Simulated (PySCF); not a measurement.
# C₃H₆B₂Cl₂O₂: a tour of settings, part 2 of 2

PySCF 2.14.0. Atoms count from 0.

## Step 4: Shielding tensors: SCAN/3-21G

What the job is given:

```
{"job": {"kind": "nmr", "xc": "SCAN", "basis": "3-21G", "pop": true, "scf": {"max_cycle": 69}}, "charge": 0, "multiplicity": 1}
Cl     2.432031    -2.360931     0.725239
B      2.165829    -1.018079     0.615488
Cl     3.372055     0.425873     0.401482
C      0.564056    -0.193434     0.616162
C     -0.228391    -0.722823    -0.598556
C     -1.642022    -0.143766    -0.558794
O     -1.622388     1.264521    -0.455276
B     -0.575624     1.875395     0.138617
O      0.485013     1.229122     0.674354
H      0.068196    -0.582361     1.521905
H      0.264280    -0.386943    -1.513566
H     -0.256530    -1.811365    -0.583090
H     -2.195900    -0.551263     0.296820
H     -2.184381    -0.392286    -1.477473
H     -0.584089     3.040616     0.202214
```

With the program's defaults for keys left out, this is: SCAN/3-21G.

Output:

```text
NotImplementedError: meta-GGA GIAO
```

Run time: 10 s. Hardware: 1 thread of Intel Xeon 6975P-C, shared host; peak memory 0.64 GiB.

Diagnosis: This response code has no terms for the kinetic-energy density, so it refuses meta-GGA functionals here. Besides, a bond was squeezed in this input. The remedy is to take a GGA or a hybrid, or another code, and undo the other change.

## Step 5: Excited states and response: PBE0/pcseg-1

Same as in step 4 but for these lines:

```diff
@@ -1,4 +1,4 @@
-{"job": {"kind": "nmr", "xc": "SCAN", "basis": "3-21G", "pop": true, "scf": {"max_cycle": 69}}, "charge": 0, "multiplicity": 1}
+{"job": {"kind": "uv", "xc": "PBE0", "basis": "pcseg-1", "nstates": 3, "ntriplets": 5, "tda": false, "scf": {"guess": "vsap"}}, "charge": 0, "multiplicity": 1}
 Cl     2.432031    -2.360931     0.725239
-B      2.165829    -1.018079     0.615488
+B      2.099279    -0.682366     0.588050
 Cl     3.372055     0.425873     0.401482
```

Method: TDDFT PBE0/pcseg-1, vertical, gas phase, core orbitals frozen in the response.

Output:

```text
final grid: 134184 points
cycle   1  E = -1077.9709905113  dE =  1.511e+02  |g| = 1.219e+01  |ddm| = 4.360e+01
cycle   2  E = -688.8273498017  dE =  3.891e+02  |g| = 2.151e+01  |ddm| = 5.160e+01
cycle   3  E = -1155.0582500710  dE = -4.662e+02  |g| = 1.097e+01  |ddm| = 2.516e+01
cycle   4  E = -1219.6605820416  dE = -6.460e+01  |g| = 5.649e+00  |ddm| = 2.600e+01
cycle   5  E = -1156.8822442886  dE =  6.278e+01  |g| = 1.198e+01  |ddm| = 2.866e+01
cycle   6  E = -1222.8801259858  dE = -6.600e+01  |g| = 5.099e+00  |ddm| = 1.675e+01
cycle   7  E = -1236.0897346699  dE = -1.321e+01  |g| = 2.684e+00  |ddm| = 1.557e+01
cycle   8  E = -1237.6009393065  dE = -1.511e+00  |g| = 1.168e+00  |ddm| = 3.778e+00
cycle   9  E = -1237.8297020730  dE = -2.288e-01  |g| = 4.362e-01  |ddm| = 1.158e+00
cycle  10  E = -1237.8642967684  dE = -3.459e-02  |g| = 1.882e-01  |ddm| = 6.142e-01
cycle  11  E = -1237.8733991333  dE = -9.102e-03  |g| = 4.877e-02  |ddm| = 2.247e-01
cycle  12  E = -1237.8738730835  dE = -4.740e-04  |g| = 3.097e-02  |ddm| = 9.013e-02
cycle  13  E = -1237.8740853688  dE = -2.123e-04  |g| = 8.575e-03  |ddm| = 3.354e-02
cycle  14  E = -1237.8741045306  dE = -1.916e-05  |g| = 1.306e-03  |ddm| = 1.017e-02
cycle  15  E = -1237.8741049395  dE = -4.089e-07  |g| = 2.326e-04  |ddm| = 1.691e-03
cycle  16  E = -1237.8741049507  dE = -1.117e-08  |g| = 1.233e-04  |ddm| = 3.687e-04
cycle  17  E = -1237.8741049544  dE = -3.680e-09  |g| = 2.247e-05  |ddm| = 1.401e-04
cycle  18  E = -1237.8741049545  dE = -1.155e-10  |g| = 5.979e-06  |ddm| = 3.036e-05
converged SCF energy = -1237.8741049545

Static polarisability (au): isotropic 78.860, principal 58.359 86.763 91.458

Singlet excitations
state   eV       nm        f      main configurations
  1   5.5162    224.8   0.00415   H->L 0.89
  2   6.0271    205.7   0.00842   H-2->L 0.42, H-1->L 0.37, H-3->L 0.16
  3   6.1637    201.2   0.02812   H-1->L 0.55, H-2->L 0.36

Triplet excitations (Tamm-Dancoff, eV): 5.0937 5.8474 5.9604 6.2145 6.5024
```

It took 22 s on 1 thread of Intel Xeon 6975P-C, shared host; peak memory 0.89 GiB.

This run: HOMO -8.45 eV, LUMO -1.58 eV; lowest singlet 5.52 eV.

## Step 6: NMR shieldings: BP86/pcseg-1 in acetone

Same as in step 5 but for these lines:

```diff
@@ -1,2 +1,2 @@
-{"job": {"kind": "uv", "xc": "PBE0", "basis": "pcseg-1", "nstates": 3, "ntriplets": 5, "tda": false, "scf": {"guess": "vsap"}}, "charge": 0, "multiplicity": 1}
+{"job": {"kind": "nmr", "xc": "BP86", "basis": "pcseg-1", "solvent": "acetone", "pop": false}, "charge": 0, "multiplicity": 1}
 Cl     2.432031    -2.360931     0.725239
```

Level: GIAO BP86/pcseg-1 NMR shielding, non-relativistic, IEF-PCM acetone.

Output:

```text
coarse grid: 14576 points
cycle   1  E = -1238.4231969239  dE =  1.182e+00  |g| = 7.747e-01  |ddm| = 4.139e+00
cycle   2  E = -1238.1510637002  dE =  2.721e-01  |g| = 1.424e+00  |ddm| = 1.916e+00
cycle   3  E = -1238.5395272579  dE = -3.885e-01  |g| = 1.327e-01  |ddm| = 1.297e+00
cycle   4  E = -1238.5432274808  dE = -3.700e-03  |g| = 4.363e-02  |ddm| = 1.598e-01
cycle   5  E = -1238.5436224651  dE = -3.950e-04  |g| = 1.699e-02  |ddm| = 5.187e-02
cycle   6  E = -1238.5436802845  dE = -5.782e-05  |g| = 6.819e-03  |ddm| = 1.934e-02
cycle   7  E = -1238.5436888164  dE = -8.532e-06  |g| = 1.838e-03  |ddm| = 6.181e-03
final grid: 134184 points
cycle   8  E = -1238.6390529008  dE = -4.619e-05  |g| = 1.036e-02  |ddm| = 3.708e-02
cycle   9  E = -1238.6389943521  dE =  5.855e-05  |g| = 2.028e-02  |ddm| = 2.165e-02
cycle  10  E = -1238.6390734730  dE = -7.912e-05  |g| = 1.434e-03  |ddm| = 1.478e-02
cycle  11  E = -1238.6390739670  dE = -4.940e-07  |g| = 4.910e-04  |ddm| = 1.582e-03
cycle  12  E = -1238.6390740042  dE = -3.720e-08  |g| = 1.518e-04  |ddm| = 5.106e-04
cycle  13  E = -1238.6390740170  dE = -1.276e-08  |g| = 4.068e-05  |ddm| = 1.547e-04
cycle  14  E = -1238.6390740089  dE =  8.115e-09  |g| = 8.171e-06  |ddm| = 4.670e-05
cycle  15  E = -1238.6390740089  dE = -1.592e-11  |g| = 1.639e-06  |ddm| = 1.109e-05
converged SCF energy = -1238.6390740089

GIAO shielding tensors (ppm)
atom      isotropic    diamagn.    paramagn.     s11        s22        s33       span
  0 Cl     673.550    1147.554    -474.004    390.521    704.321    925.809    535.287
  1 B       41.896     193.854    -151.958      2.965     35.960     86.762     83.797
  2 Cl     656.744    1147.708    -490.964    357.940    649.677    962.616    604.675
  3 C      114.045     248.119    -134.074     98.133    105.659    138.344     40.211
  4 C      157.333     254.536     -97.203    148.596    159.196    164.207     15.612
  5 C      124.524     245.492    -120.969    105.971    111.676    155.924     49.953
  6 O      202.919     390.514    -187.596     78.540    188.874    341.342    262.801
  7 B       83.795     202.123    -118.328     67.488     84.151     99.745     32.257
  8 O      191.072     391.338    -200.266     67.791    177.070    328.356    260.565
  9 H       27.075      30.993      -3.917     23.494     26.903     30.829      7.335
 10 H       29.823      32.603      -2.780     25.743     30.079     33.648      7.905
 11 H       29.528      31.743      -2.215     24.446     29.714     34.425      9.979
 12 H       27.199      29.705      -2.507     22.839     26.483     32.274      9.436
 13 H       27.235      28.247      -1.012     22.521     26.914     32.271      9.750
 14 H       27.737      30.763      -3.026     24.371     27.109     31.732      7.361
```

Run time: 14 s. Hardware: 1 thread of Intel Xeon 6975P-C, shared host; peak memory 0.76 GiB.

In short: σ C3 114.0, C5 124.5, C4 157.3, Cl0 665, H9 27.08, H12 27.20 ppm (means over like atoms).

## Step 7: Comparing the runs: electronic excitations

Excitations and ground-state properties, with basis size and wall time:

```
           run  lowest singlet (eV)  brightest (eV)      f  gap (eV)  α (Å³)  μ (D)  functions  time
PBE0/def2-SVPD                 5.46            7.23  0.129      6.83   13.61   2.62        248  66 s
  PBE0/pcseg-1                 5.52            6.16  0.028      6.86   11.69   2.80        164  22 s
```

## Step 8: Comparing the runs: NMR shifts

Isotropic shieldings (ppm) of some atoms, chosen among heavy atoms and hydrogens apart, means over like atoms, with basis size and wall time:

```
                    run     C3     C5     H9    H12  Cl0     O8     O6  functions  time
     mPW1PW91/def2-SVPD  124.6  132.7  27.54  27.75  740  216.7  228.2        248  36 s
BP86/pcseg-1 in acetone  114.0  124.5  27.08  27.20  665  191.1  202.9        164  14 s
```

## Step 9: Outcome

The summary covers parts 1 to 2.

```
                                                                    quantity                                            value
                                             lowest singlet (PBE0/def2-SVPD)                      5.46 eV (227 nm), f = 0.004
                                    brightest single state of those computed                      state 7, 7.23 eV, f = 0.129
                                                              lowest triplet                                          5.03 eV
  potential on the surface of density 0.002 e/bohr³, 1st and 99th percentile                               -1.23 V and 1.32 V
                                 13C shifts against TMS (mPW1PW91/def2-SVPD)                             69.0, 61.0, 31.5 ppm
                                  1H shifts against TMS (mPW1PW91/def2-SVPD)           4.39, 4.26, 4.20, 4.18, 2.14, 1.84 ppm
                                 17O shifts against H2O (mPW1PW91/def2-SVPD)                                 120.9, 109.3 ppm
shieldings of Cl, B (mPW1PW91/def2-SVPD, a mean where the table joins atoms)                  Cl0 740.0, B1 49.8, B7 86.0 ppm
                                                 range of the lowest singlet                                  5.46 to 5.52 eV
                         range of the shielding of Cl0 (with its like atoms)                                   665 to 740 ppm
                                               property runs in this session  5, of which 1 failed and 0 gave unsound results
```

**Reading.** Single values in the summary come from the first sound run of each kind (PBE0/def2-SVPD; mPW1PW91/def2-SVPD), which need not be the best level. The first singlet state (HOMO→LUMO 0.90) lies at 5.46 eV and is weak; of the 25 states computed, the strongest absorption comes from state 7 at 7.23 eV (the last state computed absorbs too, and its partners may lie past the list). The lowest triplet lies 0.43 eV below the lowest singlet (triplets in Tamm-Dancoff, singlets in full TDDFT). By nearest atom (PBE0/def2-SVPD), the HOMO sits on O8 27 %; O6 20 % and the LUMO on B1 56 %; Cl0, Cl2 about 15 % each. At mPW1PW91/def2-SVPD: Shielding is most anisotropic at Cl0, Cl2 (span 492 ppm, paramagnetic term -403 ppm). The lowest singlet runs from 5.46 eV (PBE0/def2-SVPD) to 5.52 eV (PBE0/pcseg-1), while the orbital gap spans 6.83 to 6.86 eV. The lowest state need not be the same one in every run. The runs solved for a few states only, so the brightest column depends on that window. In ppm, Cl0 (with its like atoms) moves most: its shielding spreads over 75 ppm, from 665 (BP86/pcseg-1 in acetone) to 740 (mPW1PW91/def2-SVPD).
